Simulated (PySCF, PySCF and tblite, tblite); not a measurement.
# C6H10F2: a path driven as ring inversion, and NMR exchange, part 3 of 3

PySCF and tblite. Atoms count from 0. The steps go on from the part before.

### Step 17. Shieldings, start: HSE06/pcSseg-1

The job: settings as JSON, then the geometry in Å.

```
{"job": {"kind": "nmr", "xc": "HSE06", "basis": "pcSseg-1", "pop": false}, "charge": 0, "multiplicity": 1}
F      2.524626    -0.482814     0.849005
C      1.378945    -0.340516     0.108395
F      1.748276    -0.712081    -1.155886
C      0.945910     1.118610     0.113333
C     -0.371455     1.281581    -0.640921
C     -1.444690     0.370985    -0.051250
C     -0.996957    -1.085854    -0.127388
C      0.310188    -1.287520     0.635118
H      1.734290     1.717412    -0.346327
H      0.836944     1.429523     1.153770
H     -0.688957     2.323996    -0.591178
H     -0.215190     1.024599    -1.690571
H     -2.378338     0.498288    -0.601059
H     -1.626888     0.645212     0.990442
H     -1.762889    -1.740719     0.290164
H     -0.846412    -1.364025    -1.172414
H      0.669243    -2.312659     0.527630
H      0.174595    -1.077700     1.697481
```

Output:

```text
coarse grid: 14888 points
cycle   1  E = -433.7213178586  dE =  9.351e-01  |g| = 7.352e-01  |ddm| = 3.633e+00
cycle   2  E = -433.6411381918  dE =  8.018e-02  |g| = 1.041e+00  |ddm| = 1.098e+00
cycle   3  E = -433.8224249802  dE = -1.813e-01  |g| = 7.608e-02  |ddm| = 6.451e-01
cycle   4  E = -433.8232934667  dE = -8.685e-04  |g| = 4.153e-02  |ddm| = 8.339e-02
cycle   5  E = -433.8236646452  dE = -3.712e-04  |g| = 6.085e-03  |ddm| = 3.671e-02
cycle   6  E = -433.8236722652  dE = -7.620e-06  |g| = 1.700e-03  |ddm| = 7.481e-03
final grid: 144176 points
cycle   7  E = -433.8929683095  dE = -6.256e-05  |g| = 1.516e-02  |ddm| = 3.868e-02
cycle   8  E = -433.8929139237  dE =  5.439e-05  |g| = 2.314e-02  |ddm| = 2.663e-02
cycle   9  E = -433.8930060666  dE = -9.214e-05  |g| = 1.001e-03  |ddm| = 1.606e-02
cycle  10  E = -433.8930063379  dE = -2.712e-07  |g| = 3.252e-04  |ddm| = 1.083e-03
cycle  11  E = -433.8930062690  dE =  6.887e-08  |g| = 6.748e-05  |ddm| = 3.149e-04
cycle  12  E = -433.8930063429  dE = -7.388e-08  |g| = 2.298e-05  |ddm| = 7.610e-05
cycle  13  E = -433.8930063430  dE = -1.017e-10  |g| = 4.295e-06  |ddm| = 2.239e-05
converged SCF energy = -433.8930063430

GIAO shielding tensors (ppm)
atom      isotropic    diamagn.    paramagn.     s11        s22        s33       span
  0 F      280.869     472.762    -191.893    174.896    330.065    337.646    162.750
  1 C       57.411     242.582    -185.171     38.236     51.635     82.361     44.125
  2 F      300.209     475.996    -175.787    229.418    302.413    368.796    139.378
  3 C      147.121     249.702    -102.581    138.307    144.106    158.949     20.642
  4 C      159.086     247.629     -88.543    153.277    154.723    169.257     15.980
  5 C      157.188     247.501     -90.313    153.652    155.615    162.297      8.645
  6 C      159.095     247.631     -88.536    153.277    154.742    169.267     15.990
  7 C      147.127     249.700    -102.573    138.316    144.108    158.958     20.642
  8 H       29.475      29.290       0.185     25.425     27.991     35.010      9.584
  9 H       30.151      30.806      -0.655     26.800     28.562     35.091      8.291
 10 H       29.946      29.541       0.405     24.674     27.811     37.354     12.680
 11 H       30.109      30.736      -0.627     26.512     28.404     35.411      8.899
 12 H       29.987      29.633       0.353     25.265     27.635     37.060     11.794
 13 H       30.659      30.819      -0.160     27.014     28.445     36.518      9.505
 14 H       29.948      29.544       0.404     24.674     27.813     37.356     12.682
 15 H       30.111      30.739      -0.628     26.515     28.405     35.412      8.897
 16 H       29.475      29.291       0.184     25.424     27.991     35.011      9.586
 17 H       30.151      30.807      -0.656     26.800     28.562     35.090      8.290
```

Wall time 79 s (1 thread of Arm Neoverse N1, shared host); peak memory 0.99 GiB.

This run: HOMO -8.26 eV, LUMO 0.85 eV; dipole 2.57 D.

### Step 18. Single-point energy, saddle of leg 3: HSE06/pcSseg-1

The job: settings as JSON, then the geometry in Å.

```
{"job": {"kind": "sp", "xc": "HSE06", "basis": "pcSseg-1", "pop": false}, "charge": 0, "multiplicity": 1}
F      2.305888    -0.494628     1.148205
C      1.367754    -0.392974     0.149599
F      2.059546    -0.797465    -0.968968
C      1.015494     1.090977    -0.023996
C     -0.468862     1.426770    -0.214841
C     -1.270271     0.222932    -0.690992
C     -1.162244    -0.865447     0.368335
C      0.259558    -1.420318     0.413785
H      1.586787     1.433448    -0.889263
H      1.405754     1.617059     0.848662
H     -0.892844     1.766288     0.732609
H     -0.558005     2.248602    -0.926142
H     -0.880414    -0.141448    -1.643205
H     -2.312822     0.509272    -0.835143
H     -1.432806    -0.442696     1.338182
H     -1.852000    -1.683872     0.158753
H      0.371877    -2.194761    -0.348288
H      0.457611    -1.881737     1.382708
```

Output:

```text
coarse grid: 14888 points
cycle   1  E = -433.7009812787  dE =  9.193e-01  |g| = 7.535e-01  |ddm| = 3.638e+00
cycle   2  E = -433.6086507482  dE =  9.233e-02  |g| = 1.089e+00  |ddm| = 1.116e+00
cycle   3  E = -433.8069174868  dE = -1.983e-01  |g| = 7.719e-02  |ddm| = 6.576e-01
cycle   4  E = -433.8078422331  dE = -9.247e-04  |g| = 4.304e-02  |ddm| = 8.684e-02
cycle   5  E = -433.8082481663  dE = -4.059e-04  |g| = 6.073e-03  |ddm| = 3.783e-02
cycle   6  E = -433.8082554345  dE = -7.268e-06  |g| = 1.832e-03  |ddm| = 7.358e-03
final grid: 144176 points
cycle   7  E = -433.8760021414  dE = -6.412e-05  |g| = 1.456e-02  |ddm| = 3.861e-02
cycle   8  E = -433.8759497784  dE =  5.236e-05  |g| = 2.207e-02  |ddm| = 2.464e-02
cycle   9  E = -433.8760360251  dE = -8.625e-05  |g| = 9.839e-04  |ddm| = 1.480e-02
cycle  10  E = -433.8760362165  dE = -1.914e-07  |g| = 3.246e-04  |ddm| = 1.075e-03
cycle  11  E = -433.8760362299  dE = -1.346e-08  |g| = 6.531e-05  |ddm| = 3.263e-04
cycle  12  E = -433.8760362308  dE = -8.550e-10  |g| = 1.965e-05  |ddm| = 7.978e-05
converged SCF energy = -433.8760362308
```

Run time: 44 s. Hardware: 1 thread of Arm Neoverse N1, shared host; peak memory 0.65 GiB.

This run: HOMO -8.30 eV, LUMO 0.81 eV; dipole 2.65 D.

**Single-point energy, saddle of leg 1: HSE06/pcSseg-1**

The job: settings as JSON, then the geometry in Å.

```
{"job": {"kind": "sp", "xc": "HSE06", "basis": "pcSseg-1", "pop": false}, "charge": 0, "multiplicity": 1}
F      1.686744    -0.037165     1.721867
C      1.356564    -0.218737     0.398442
F      2.548446    -0.599086    -0.169285
C      0.954944     1.145491    -0.176941
C     -0.477606     1.233566    -0.698706
C     -1.404755     0.378046     0.153884
C     -1.056831    -1.083774    -0.091573
C      0.387099    -1.405766     0.312536
H      1.664151     1.394497    -0.968144
H      1.093665     1.870026     0.628649
H     -0.791450     2.278073    -0.688495
H     -0.524237     0.882662    -1.731824
H     -2.445020     0.559402    -0.119320
H     -1.279364     0.627065     1.209226
H     -1.733744    -1.734682     0.462970
H     -1.196556    -1.294738    -1.154012
H      0.818165    -2.122016    -0.388814
H      0.399786    -1.872864     1.299538
```

Output:

```text
coarse grid: 14888 points
cycle   1  E = -433.7003983457  dE =  9.197e-01  |g| = 7.535e-01  |ddm| = 3.638e+00
cycle   2  E = -433.6080222780  dE =  9.238e-02  |g| = 1.089e+00  |ddm| = 1.115e+00
cycle   3  E = -433.8063041331  dE = -1.983e-01  |g| = 7.726e-02  |ddm| = 6.573e-01
cycle   4  E = -433.8072306987  dE = -9.266e-04  |g| = 4.306e-02  |ddm| = 8.690e-02
cycle   5  E = -433.8076374566  dE = -4.068e-04  |g| = 6.073e-03  |ddm| = 3.784e-02
cycle   6  E = -433.8076449014  dE = -7.445e-06  |g| = 1.833e-03  |ddm| = 7.353e-03
final grid: 144176 points
cycle   7  E = -433.8759963932  dE = -6.462e-05  |g| = 1.419e-02  |ddm| = 3.912e-02
cycle   8  E = -433.8759457897  dE =  5.060e-05  |g| = 2.153e-02  |ddm| = 2.406e-02
cycle   9  E = -433.8760279069  dE = -8.212e-05  |g| = 9.473e-04  |ddm| = 1.440e-02
cycle  10  E = -433.8760280828  dE = -1.759e-07  |g| = 3.223e-04  |ddm| = 1.039e-03
cycle  11  E = -433.8760281065  dE = -2.363e-08  |g| = 6.337e-05  |ddm| = 3.240e-04
cycle  12  E = -433.8760281073  dE = -8.004e-10  |g| = 1.930e-05  |ddm| = 7.663e-05
converged SCF energy = -433.8760281073
```

Run time: 44 s. Hardware: 1 thread of Arm Neoverse N1, shared host; peak memory 0.65 GiB.

In short: HOMO -8.30 eV, LUMO 0.81 eV; dipole 2.65 D.

### Step 19. Single-point energy, minimum 1: HSE06/pcSseg-1

The job: settings as JSON, then the geometry in Å.

```
{"job": {"kind": "sp", "xc": "HSE06", "basis": "pcSseg-1", "pop": false}, "charge": 0, "multiplicity": 1}
F      2.004583    -0.509079     1.494031
C      1.410289    -0.289785     0.278654
F      2.439720    -0.403659    -0.618913
C      0.836447     1.123662     0.237678
C     -0.317496     1.188247    -0.756864
C     -1.486153     0.304766    -0.299545
C     -0.999120    -0.914240     0.494997
C      0.369675    -1.371527     0.003213
H      1.633767     1.814772    -0.039766
H      0.493362     1.382200     1.240287
H     -0.650722     2.220555    -0.865459
H      0.046051     0.857546    -1.731537
H     -2.045795    -0.024344    -1.176258
H     -2.168282     0.884786     0.323580
H     -0.922464    -0.667845     1.555629
H     -1.715002    -1.730890     0.400119
H      0.347621    -1.557914    -1.071304
H      0.681330    -2.289568     0.503502
```

Output:

```text
coarse grid: 14888 points
cycle   1  E = -433.7129732925  dE =  9.287e-01  |g| = 7.400e-01  |ddm| = 3.671e+00
cycle   2  E = -433.6302266947  dE =  8.275e-02  |g| = 1.052e+00  |ddm| = 1.085e+00
cycle   3  E = -433.8150345928  dE = -1.848e-01  |g| = 7.475e-02  |ddm| = 6.348e-01
cycle   4  E = -433.8158729649  dE = -8.384e-04  |g| = 4.175e-02  |ddm| = 8.283e-02
cycle   5  E = -433.8162533493  dE = -3.804e-04  |g| = 6.306e-03  |ddm| = 3.744e-02
cycle   6  E = -433.8162613694  dE = -8.020e-06  |g| = 1.832e-03  |ddm| = 7.935e-03
final grid: 144176 points
cycle   7  E = -433.8836759148  dE = -6.726e-05  |g| = 1.506e-02  |ddm| = 4.082e-02
cycle   8  E = -433.8836199189  dE =  5.600e-05  |g| = 2.296e-02  |ddm| = 2.587e-02
cycle   9  E = -433.8837131372  dE = -9.322e-05  |g| = 9.673e-04  |ddm| = 1.568e-02
cycle  10  E = -433.8837133177  dE = -1.804e-07  |g| = 3.238e-04  |ddm| = 1.060e-03
cycle  11  E = -433.8837133413  dE = -2.366e-08  |g| = 6.731e-05  |ddm| = 3.314e-04
cycle  12  E = -433.8837133422  dE = -9.206e-10  |g| = 1.989e-05  |ddm| = 8.123e-05
converged SCF energy = -433.8837133422
```

Wall time 44 s (1 thread of Arm Neoverse N1, shared host); peak memory 0.68 GiB.

In short: HOMO -8.33 eV, LUMO 0.82 eV; dipole 2.64 D.

Single-point energy, saddle of leg 2: HSE06/pcSseg-1:

The job: settings as JSON, then the geometry in Å.

```
{"job": {"kind": "sp", "xc": "HSE06", "basis": "pcSseg-1", "pop": false}, "charge": 0, "multiplicity": 1}
F      2.436140    -0.571386     0.954765
C      1.395302    -0.336725     0.092306
F      1.973301    -0.416427    -1.147437
C      0.865938     1.071150     0.316073
C     -0.337767     1.346693    -0.585074
C     -1.386757     0.219194    -0.533508
C     -1.047699    -0.832430     0.519828
C      0.331351    -1.425862     0.245023
H      1.667820     1.780204     0.103212
H      0.602697     1.163437     1.370044
H     -0.781469     2.294902    -0.280269
H      0.017962     1.466530    -1.609051
H     -1.439148    -0.274486    -1.505330
H     -2.373391     0.633992    -0.324986
H     -1.075251    -0.389833     1.516638
H     -1.790421    -1.631056     0.494198
H      0.308357    -2.004811    -0.680267
H      0.633035    -2.093085     1.053833
```

Output:

```text
coarse grid: 14888 points
cycle   1  E = -433.7110772377  dE =  9.238e-01  |g| = 7.402e-01  |ddm| = 3.688e+00
cycle   2  E = -433.6282770953  dE =  8.280e-02  |g| = 1.053e+00  |ddm| = 1.096e+00
cycle   3  E = -433.8132272023  dE = -1.850e-01  |g| = 7.610e-02  |ddm| = 6.403e-01
cycle   4  E = -433.8141091326  dE = -8.819e-04  |g| = 4.179e-02  |ddm| = 8.374e-02
cycle   5  E = -433.8144873530  dE = -3.782e-04  |g| = 6.199e-03  |ddm| = 3.677e-02
cycle   6  E = -433.8144949937  dE = -7.641e-06  |g| = 1.791e-03  |ddm| = 7.656e-03
final grid: 144176 points
cycle   7  E = -433.8822792466  dE = -6.815e-05  |g| = 1.519e-02  |ddm| = 4.130e-02
cycle   8  E = -433.8822247640  dE =  5.448e-05  |g| = 2.316e-02  |ddm| = 2.606e-02
cycle   9  E = -433.8823184275  dE = -9.366e-05  |g| = 9.908e-04  |ddm| = 1.581e-02
cycle  10  E = -433.8823186285  dE = -2.009e-07  |g| = 3.254e-04  |ddm| = 1.044e-03
cycle  11  E = -433.8823186519  dE = -2.346e-08  |g| = 6.724e-05  |ddm| = 3.221e-04
cycle  12  E = -433.8823186528  dE = -8.838e-10  |g| = 2.021e-05  |ddm| = 8.008e-05
converged SCF energy = -433.8823186528
```

It took 45 s on 1 thread of Arm Neoverse N1, shared host; peak memory 0.65 GiB.

In short: HOMO -8.31 eV, LUMO 0.78 eV; dipole 2.63 D.

### Step 20. Single-point energy, minimum 2: HSE06/pcSseg-1

The job: settings as JSON, then the geometry in Å.

```
{"job": {"kind": "sp", "xc": "HSE06", "basis": "pcSseg-1", "pop": false}, "charge": 0, "multiplicity": 1}
F      2.534128    -0.635278     0.618608
C      1.341695    -0.373895    -0.006533
F      1.636650    -0.493632    -1.338264
C      0.910241     1.051406     0.299677
C     -0.376646     1.410249    -0.454682
C     -1.282491     0.188253    -0.655648
C     -1.097097    -0.811542     0.481256
C      0.304622    -1.420167     0.401424
H      1.720426     1.728663     0.025970
H      0.765608     1.115110     1.378802
H     -0.903971     2.179386     0.111331
H     -0.123456     1.831112    -1.427983
H     -1.031572    -0.305211    -1.596395
H     -2.323349     0.507647    -0.714957
H     -1.238622    -0.306527     1.438418
H     -1.838968    -1.607716     0.413297
H      0.329505    -2.221592    -0.339305
H      0.603859    -1.839263     1.363021
```

Output:

```text
coarse grid: 14888 points
cycle   1  E = -433.7116799347  dE =  9.281e-01  |g| = 7.372e-01  |ddm| = 3.680e+00
cycle   2  E = -433.6301127952  dE =  8.157e-02  |g| = 1.047e+00  |ddm| = 1.100e+00
cycle   3  E = -433.8131675478  dE = -1.831e-01  |g| = 7.637e-02  |ddm| = 6.448e-01
cycle   4  E = -433.8140479142  dE = -8.804e-04  |g| = 4.181e-02  |ddm| = 8.385e-02
cycle   5  E = -433.8144233704  dE = -3.755e-04  |g| = 6.108e-03  |ddm| = 3.685e-02
cycle   6  E = -433.8144309161  dE = -7.546e-06  |g| = 1.730e-03  |ddm| = 7.593e-03
final grid: 144176 points
cycle   7  E = -433.8831955988  dE = -7.201e-05  |g| = 1.567e-02  |ddm| = 4.180e-02
cycle   8  E = -433.8831352462  dE =  6.035e-05  |g| = 2.388e-02  |ddm| = 2.716e-02
cycle   9  E = -433.8832336759  dE = -9.843e-05  |g| = 1.047e-03  |ddm| = 1.638e-02
cycle  10  E = -433.8832336608  dE =  1.513e-08  |g| = 3.327e-04  |ddm| = 1.131e-03
cycle  11  E = -433.8832339130  dE = -2.522e-07  |g| = 7.166e-05  |ddm| = 3.231e-04
cycle  12  E = -433.8832339140  dE = -9.866e-10  |g| = 2.208e-05  |ddm| = 8.627e-05
converged SCF energy = -433.8832339140
```

Run time: 46 s. Hardware: 1 thread of Arm Neoverse N1, shared host; peak memory 0.65 GiB.

Key values: HOMO -8.29 eV, LUMO 0.78 eV; dipole 2.57 D.

### Step 21. Second level: HSE06/pcSseg-1 + D3(BJ)

The job: settings as JSON, then the geometry in Å.

```
{"job": {"smiles": "FC1(F)CCCCC1", "charge": 0, "mult": 1, "motion": "ring", "what": "6-membered ring", "atoms": [1, 3, 4, 5, 6, 7], "ring": [1, 3, 4, 5, 6, 7], "study": "path", "level": {"kind": "nmr", "xc": "HSE06", "basis": "pcSseg-1", "wide": true}, "fields": [60, 90, 600], "first": 3, "seed": 159, "kind": "pathvar"}, "charge": 0, "multiplicity": 1}
F      2.524626    -0.482814     0.849005
C      1.378945    -0.340516     0.108395
F      1.748276    -0.712081    -1.155886
C      0.945910     1.118610     0.113333
C     -0.371455     1.281581    -0.640921
C     -1.444690     0.370985    -0.051250
C     -0.996957    -1.085854    -0.127388
C      0.310188    -1.287520     0.635118
H      1.734290     1.717412    -0.346327
H      0.836944     1.429523     1.153770
H     -0.688957     2.323996    -0.591178
H     -0.215190     1.024599    -1.690571
H     -2.378338     0.498288    -0.601059
H     -1.626888     0.645212     0.990442
H     -1.762889    -1.740719     0.290164
H     -0.846412    -1.364025    -1.172414
H      0.669243    -2.312659     0.527630
H      0.174595    -1.077700     1.697481
```

Output:

```text
stationary points (kcal/mol above the start)
  n  kind          group   xTB      DFT    lowest mode
  0  minimum      Cs       0.00     0.00     118.4
  1  saddle       C1       7.47    10.73    -102.5
  2  intermediate C2       3.81     5.82      61.7
  3  saddle       C1       4.88     6.71     -62.9
  4  intermediate C1       4.54     6.11      79.1
  5  saddle       C1       7.47    10.72    -103.6
  6  minimum      Cs       0.00     0.00     117.9

GFN2-xTB energies: T/K, barrier G, reaction G (kcal/mol), k forward, k back (1/s)
 150.00     7.29    -0.00        149        149
 200.00     7.32    -0.00   8.24e+04   8.22e+04
 250.00     7.39    -0.00    3.6e+06   3.59e+06
 298.15     7.47    -0.00   4.09e+07   4.08e+07
 350.00     7.59    -0.00   2.62e+08   2.61e+08
 400.00     7.72    -0.00   9.88e+08   9.84e+08
 500.00     8.02    -0.00    6.2e+09   6.18e+09

BP86/pcSseg-1 + D3(BJ) energies: T/K, barrier G, reaction G (kcal/mol), k forward, k back (1/s)
 150.00    10.18    -0.00    0.00929    0.00926
 200.00    10.21    -0.00       57.8       57.6
 250.00    10.28    -0.00   1.08e+04   1.08e+04
 298.15    10.36    -0.00   3.16e+05   3.15e+05
 350.00    10.48    -0.00   4.19e+06   4.18e+06
 400.00    10.60    -0.00   2.67e+07   2.66e+07
 500.00    10.91    -0.00   3.52e+08   3.51e+08

HSE06/pcSseg-1 + D3(BJ) energies: T/K, barrier G, reaction G (kcal/mol), k forward, k back (1/s)
 150.00    10.55    -0.00    0.00268    0.00267
 200.00    10.59    -0.00       22.7       22.6
 250.00    10.65    -0.00   5.13e+03   5.11e+03
 298.15    10.73    -0.00   1.69e+05   1.68e+05
 350.00    10.85    -0.00   2.46e+06   2.45e+06
 400.00    10.98    -0.00   1.68e+07   1.67e+07
 500.00    11.28    -0.00   2.42e+08   2.42e+08
```

It took 11 min on 1 thread of Arm Neoverse N1, shared host; peak memory 0.99 GiB. This counts the runs that the step sums up.

Barriers by level (kcal/mol; entropies in cal/(mol K)). 

```tsv
level	ΔE‡	with zero-point	ΔH‡	ΔS‡	ΔG‡ (298 K)	ΔE of reaction	k at 298 K (1/s)	effective ΔG‡
GFN2-xTB	7.47	7.36	7.06	-1.4	7.47	0.00	4.1e+07	7.07
BP86/pcSseg-1 + D3(BJ)	10.36	10.25	9.95	-1.4	10.36	0.00	3.2e+05	9.95
HSE06/pcSseg-1 + D3(BJ)	10.73	10.62	10.32	-1.4	10.73	0.00	1.7e+05	10.32
```

### Step 22. Summary of results

What follows sums up all 3 parts.

| quantity | value |
| --- | --- |
| barrier (BP86/pcSseg-1 + D3(BJ)) | ΔE‡ 10.4, ΔG‡(298 K) 10.4 kcal/mol |
| barrier (GFN2-xTB) | ΔE‡ 7.5 kcal/mol |
| rate at 298 K | 3.2e+05 s⁻¹ |
| end of the path | the start, renumbered or mirrored |
| coalescence of $^{19}$F F0 | 261 K at 600 MHz |

The barrier is 10.4 kcal/mol at the DFT level (xTB: 7.5); with thermal terms and the count of paths the DFT value gives a rate of 3.2e+05 s⁻¹ at 298 K. An error of 1.4 kcal/mol changes that rate tenfold. The $^{19}$F lines of F0 and its partners, 11612 Hz apart at 600 MHz, merge at 261 K, so by this path alone the exchange at 298 K is fast for them; other paths were not followed. It was not proven that each saddle links the two ends. HSE06/pcSseg-1 + D3(BJ) moves the barrier from 10.4 to 10.7 kcal/mol.
